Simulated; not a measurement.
Debugging a test of scalar relativity of CuHS, SMILES [SH][Cu] (unnamed code through its Python package).

The script, `x2c_cuhs.py`:
```python
# -*- coding: utf-8 -*-
"""CuHS with and without the spin-free two-component Hamiltonian."""

import dft
import numpy as np

cuhs = (
    dft.Crystal.molecule()
    .atom("S", [-0.399, 0.377, -0.1858])
    .atom("Cu", [1.5452, 0.2657, 0.8773])
    .atom("H", [-1.1571, -0.7075, -0.7047])
)

job = (
    cuhs.calculation()
    .functional("b3lyp", dispersion="d3bj")
    .spin("collinear", total=2)
    .forces()
)
# a set contracted for a scalar-relativistic Hamiltonian goes with the relativistic run
sets = {"none": "cc-pVTZ", "scalar": "cc-pVTZ-DK"}
found = {kind: job.basis(gaussian=basis).pseudopotentials(relativity=kind).run().report for kind, basis in sets.items()}
for kind, each in found.items():
    dipole = 4.803205 * np.linalg.norm(each["charge_distribution"]["dipole_moment_e_ang"])
    print(f"{kind:7s} E = {each['free_energy_ev']:.4f} eV  dipole {dipole:.3f} D  largest force component {np.abs(each['forces_ev_ang']).max():.4f} eV/A")
print(f"relativity lowers the total energy by {found['none']['free_energy_ev'] - found['scalar']['free_energy_ev']:.3f} eV")
```

```console
$ python x2c_cuhs.py
none    E = -55494.5722 eV  dipole 1.567 D  largest force component 0.9354 eV/A
scalar  E = -55912.2626 eV  dipole 1.356 D  largest force component 0.9761 eV/A
relativity lowers the total energy by 417.690 eV
```

The script ran to its end, but the result can't be trusted. Why?

The fault: the spin state is higher than the ground state's. The change:

```diff
--- before
+++ after
@@ -16,3 +16,2 @@
     .functional("b3lyp", dispersion="d3bj")
-    .spin("collinear", total=2)
     .forces()
```

With that change:

```console
$ python x2c_cuhs.py
none    E = -55496.3255 eV  dipole 3.907 D  largest force component 1.4569 eV/A
scalar  E = -55913.8571 eV  dipole 3.639 D  largest force component 1.4785 eV/A
relativity lowers the total energy by 417.532 eV
```

What to keep in mind:
- Total energies depend on the basis set; only differences at equal settings carry meaning.
- The geometry is a force-field or estimated start, not a minimum of this method. The basis set changes with the Hamiltonian (a set recontracted for scalar relativity), and most of the change in the total lies in the cores.
- b3lyp holds the VWN-RPA fit, as in Gaussian; the form of ORCA and Turbomole is b3lyp5.
- The whole script took 8.2 s on 1 thread of Arm Neoverse V1 (shared host), peak memory 0.29 GiB.
